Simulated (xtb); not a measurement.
# C5H8BP (B(phosphinine)H3) at GFN-FF

Aim: the energy change on altering one bond length of C5H8BP (B(phosphinine)H3) at GFN-FF, from 2 runs. 

The calculation is run with xtb 6.7.1.

7 further runs of the same task are left out: 7 set aside as unsound or not needed.

## 1. The molecule

The species is C5H8BP (15 atoms), meant as a singlet with charge 0. SMILES: `[H]B([H])([H])<-p1ccccc1`. Geometry: relaxed at GFN2-xTB.

Bond lengths: B1–P2 1.945 Å, P2–C3 1.727 Å, C3–C4 1.380 Å, C4–C5 1.387 Å, C5–C6 1.387 Å, P2–C7 1.728 Å, C6–C7 1.381 Å, C3–H8 1.083 Å, C4–H9 1.083 Å, C5–H10 1.080 Å, C6–H11 1.083 Å, C7–H12 1.083 Å, B1–H13 1.187 Å, B1–H14 1.187 Å, B1–H15 1.192 Å. Some angles: B1–P2–C3 128.1°, B1–P2–C7 128.7°, C3–P2–C7 102.7°, P2–C3–C4 123.3°, C3–C4–C5 123.8°, C4–C5–C6 123.1°, C5–C6–C7 123.8°, P2–C7–C6 123.3°, P2–B1–H13 105.8°, P2–B1–H14 105.6°.

## 2. Energy and gradient at GFN-FF

Contents of detailed.inp:

```
$chrg 0
$spin 0
$end
```

Contents of struc.tmol:

```
$coord
      1.942978606818      3.161455114715     -3.806550921879  b
      0.684855644826      1.097817494840     -1.036495882096  p
     -2.283204898295      1.144172476677      0.321744769979  c
     -3.071976582714     -0.593449592177      2.099882566945  c
     -1.584875506201     -2.568629132159      2.968703050003  c
      0.865551256862     -2.987260160547      2.140020349832  c
      2.072859483363     -1.503711769148      0.365945464034  c
     -3.559336950255      2.639361581004     -0.245758882508  h
     -4.963441255375     -0.409201295026      2.858380838848  h
     -2.371114957613     -3.838676265997      4.359050148936  h
      1.888252138249     -4.575801735430      2.928395191765  h
      3.995485739819     -1.955507491024     -0.168960412803  h
      4.167904351430      3.259305133448     -3.534902791464  h
      0.889456292339      5.133365428501     -3.615178357238  h
      1.326587739487      1.996779109586     -5.634312926878  h
$end
```

Run with:

```
$ xtb --grad -I detailed.inp --gff -- struc.tmol | tee xtb.out
```

Standard output:

```text
* xtb version 6.7.1
[...]
         ::                     SUMMARY                     ::
         :::::::::::::::::::::::::::::::::::::::::::::::::::::
         :: total energy              -2.325743716700 Eh    ::
         :: gradient norm              0.083006417655 Eh/a0 ::
         ::.................................................::
         :: bond energy               -2.454317671026 Eh    ::
         :: angle energy               0.015264529092 Eh    ::
         :: torsion energy             0.001087107259 Eh    ::
         :: repulsion energy           0.129273523564 Eh    ::
         :: electrostat energy        -0.005150510267 Eh    ::
         :: dispersion energy         -0.009218484832 Eh    ::
         :: HB energy                  0.000000000000 Eh    ::
         :: XB energy                  0.000000000000 Eh    ::
         :: bonded atm energy         -0.002682210489 Eh    ::
         :: external energy            0.000000000000 Eh    ::
         :: add. restraining           0.000000000000 Eh    ::
         :: total charge              -0.000000000000 e     ::
[...]
molecular dipole:
                 x           y           z       tot (Debye)
 q only:        0.036       0.058      -0.073       0.253
           -------------------------------------------------
          | TOTAL ENERGY               -2.325743716700 Eh   |
          | GRADIENT NORM               0.083006417655 Eh/α |
           -------------------------------------------------
########################################################################
[WARNING] Runtime exception occurred
-1- gfnff_setup: Could not read topology file.
########################################################################
[...]
```

Standard error:

```text
normal termination of xtb
```

It took 0.031 s on 1 thread of Intel Xeon Platinum 8259CL at 2.50GHz (Skylake/Cascade Lake), shared host.

## 3. The distorted shape at the same level

Contents of struc.xyz:

```xyz
15
start
B      0.85161300     1.66520500    -2.03589800
P      0.18584300     0.57317500    -0.57004800
C     -1.38478700     0.59770500     0.14870200
C     -1.80218700    -0.32180500     1.08965200
C     -1.01524700    -1.36702500     1.54941200
C      0.28146300    -1.58855500     1.11089200
C      0.92034300    -0.80349500     0.17209200
H     -2.06008700     1.38892500    -0.15160800
H     -2.80310700    -0.22430500     1.49103200
H     -1.43130700    -2.03910500     2.28515200
H      0.82265300    -2.42917500     1.52808200
H      1.93775300    -1.04257500    -0.11096800
H      2.20556000     1.72475000    -1.87059000
H      0.29411300     2.70869500    -1.93462800
H      0.52543300     1.04888500    -3.00310800
```

Run with:

```
$ xtb --grad --chrg 0 --gff -- struc.xyz | tee run.log
```

Standard output:

```text
* xtb version 6.7.1
[...]
         ::                     SUMMARY                     ::
         :::::::::::::::::::::::::::::::::::::::::::::::::::::
         :: total energy              -2.314006107914 Eh    ::
         :: gradient norm              0.117465465530 Eh/a0 ::
         ::.................................................::
         :: bond energy               -2.440354629615 Eh    ::
         :: angle energy               0.015102741341 Eh    ::
         :: torsion energy             0.001080365700 Eh    ::
         :: repulsion energy           0.126901533994 Eh    ::
         :: electrostat energy        -0.004821944929 Eh    ::
         :: dispersion energy         -0.009232463840 Eh    ::
         :: HB energy                  0.000000000000 Eh    ::
         :: XB energy                  0.000000000000 Eh    ::
         :: bonded atm energy         -0.002681710564 Eh    ::
         :: external energy            0.000000000000 Eh    ::
         :: add. restraining           0.000000000000 Eh    ::
         :: total charge               0.000000000000 e     ::
[...]
molecular dipole:
                 x           y           z       tot (Debye)
 q only:        0.024       0.050      -0.066       0.221
           -------------------------------------------------
          | TOTAL ENERGY               -2.314006107914 Eh   |
          | GRADIENT NORM               0.117465465530 Eh/α |
           -------------------------------------------------
########################################################################
[WARNING] Runtime exception occurred
-1- gfnff_setup: Could not read topology file.
########################################################################
[...]
```

Standard error:

```text
normal termination of xtb
```

It took 0.031 s on 1 thread of Intel Xeon Platinum 8259CL at 2.50GHz (Skylake/Cascade Lake), shared host.

## 4. Results

At GFN-FF:

```
                                                          quantity          value
                       first shape: steric energy (arbitrary zero)    -2.32574 Eh
                  first shape: dipole moment (from atomic charges)         0.25 D
                                    first shape: dispersion energy  -24.20 kJ/mol
                             first shape: largest force on an atom     2.247 eV/Å
                   distorted shape: steric energy (arbitrary zero)    -2.31401 Eh
              distorted shape: dipole moment (from atomic charges)         0.22 D
                                distorted shape: dispersion energy  -24.24 kJ/mol
                         distorted shape: largest force on an atom     3.275 eV/Å
energy change with the B1–H13 bond stretched from 1.187 to 1.365 Å       0.319 eV
```

What this shows: With the B1–H13 bond stretched from 1.187 to 1.365 Å the energy rises by 0.32 eV (7.4 kcal/mol). The first shape isn't relaxed at this level, so the change isn't measured from a minimum. The largest force (first shape) is 2.25 eV/Å: the shape isn't a stationary point for this species at this level.
